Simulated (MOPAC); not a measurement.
# CH4FSSi (SMILES C[Si](F)S) in MOPAC

Aim: a geometry optimisation of CH4FSSi.

The results are computed with MOPAC 23.2.5.

### 1 Starting point

CH4FSSi has 8 atoms, charge 0, and is taken as a doublet. As SMILES, `C[Si](F)S`. Geometry: a GFN2-xTB relaxation, a rough one for these elements and not checked as a minimum. The run starts from this shape.

Bond lengths: C1–Si2 1.892 Å, Si2–F3 1.632 Å, Si2–S4 2.173 Å, C1–H5 1.084 Å, C1–H6 1.085 Å, C1–H7 1.089 Å, S4–H8 1.324 Å. Angles: C1–Si2–F3 106.0°, C1–Si2–S4 111.3°, F3–Si2–S4 103.1°, Si2–C1–H5 111.0°, Si2–C1–H6 111.4°, Si2–C1–H7 109.6°, Si2–S4–H8 94.5°, H5–C1–H6 108.3°, H5–C1–H7 108.3°, H6–C1–H7 108.2°.

### 2 The run

ch4fssi.mop

```
RHF ITRY=99 DOUBLET GNORM=1 EPS=35.7 PL CYCLES=30 SCFCRT=10 PM6-DH2X AUX(PRECISION=6) THREADS=1
CH4FSSi optimise
C[Si](F)S
C -0.172600 1 1.272220 1 -0.043430 1
Si 0.699770 1 -0.388120 1 -0.292450 1
F 1.278400 1 -0.816280 1 1.172670 1
S -0.723860 1 -1.967910 1 -0.741130 1
H -0.797700 1 1.514760 1 -0.895560 1
H 0.541740 1 2.077010 1 0.095380 1
H -0.804330 1 1.222830 1 0.841760 1
H -0.021420 1 -2.914500 1 -0.137230 1
```

Started as:

```sh
mopac ch4fssi.mop
```

ch4fssi.out:

```text
MOPAC v23.2.5
PM6-DH2X CALCULATION RESULTS

 *  PM6-DH2X   - CORRECT DISPERSION, HALOGEN AND HYDROGEN BOND TERMS USING PM6-DH2X
 *  DOUBLET    - SPIN STATE DEFINED AS A DOUBLET
 *  RHF        - RESTRICTED HARTREE-FOCK CALCULATION
 *  EPS=35.7   - USE COSMO IMPLICIT SOLVATION MODEL
 *  THREADS=1  - MULTI-THREADING NOT USED
 *  CYCLES=    - DO A MAXIMUM OF 30 STEPS
 *  GNORM      - EXIT WHEN GRADIENT NORM DROPS BELOW 1.000
 *  SCFCRT     - DEFAULT SCF CRITERION REPLACED BY    10.0
 *  ITRY=      - DO A MAXIMUM OF    99 ITERATIONS FOR SCF
 *  AUX        - OUTPUT AUXILIARY INFORMATION
 *  PL         - MONITOR CONVERGENCE IN DENSITY MATRIX
RHF ITRY=99 DOUBLET GNORM=1 EPS=35.7 PL CYCLES=30 SCFCRT=10 PM6-DH2X AUX(PRECISION=6) THREADS=1
 CH4FSSi optimise
 C[Si](F)S
   ATOM   CHEMICAL          X               Y               Z
  NUMBER   SYMBOL      (ANGSTROMS)     (ANGSTROMS)     (ANGSTROMS)

     1       C         -0.17260000  *   1.27222000  *  -0.04343000  *
     2      Si          0.69977000  *  -0.38812000  *  -0.29245000  *
     3       F          1.27840000  *  -0.81628000  *   1.17267000  *
[... 4 lines of this table left out ...]
     8       H         -0.02142000  *  -2.91450000  *  -0.13723000  *

          CARTESIAN COORDINATES

    NO.       ATOM           X           Y           Z

[... 34 lines left out ...]
          *                 WARNING                   *
[... 7 lines left out ...]
          *              END OF WARNING               *
[... 217 lines left out ...]
          EXCESS NUMBER OF OPTIMIZATION CYCLES

          CURRENT VALUE OF GRADIENT NORM =    1.667701

          CURRENT VALUE OF GEOMETRY

 RHF ITRY=99 DOUBLET GNORM=1 EPS=35.7 PL CYCLES=30 SCFCRT=10 PM6-DH2X AUX(PRECISION=6) THREADS=1
 CH4FSSi optimise
 C[Si](F)S
  C    -0.17098121 +1   1.25631213 +1  -0.09459934 +1
 Si     0.53362455 +1  -0.43439731 +1  -0.04294108 +1
  F     1.48068564 +1  -0.76172935 +1   1.16336204 +1
[... 4 lines of this table left out ...]
  H     0.00883040 +1  -3.05556393 +1  -0.59006172 +1

 *                                                                            *
 *     Error and normal termination messages reported in this calculation     *
 *                                                                            *
 * EXCESS NUMBER OF OPTIMIZATION CYCLES                                       *
 * JOB ENDED NORMALLY                                                         *
 *                                                                            *

 TOTAL JOB TIME:             1.75 SECONDS

 == MOPAC DONE ==
```

Wall time 2.1 s (1 thread of Arm Neoverse N1, shared host).

### 3 What went wrong

No converged result was reached.


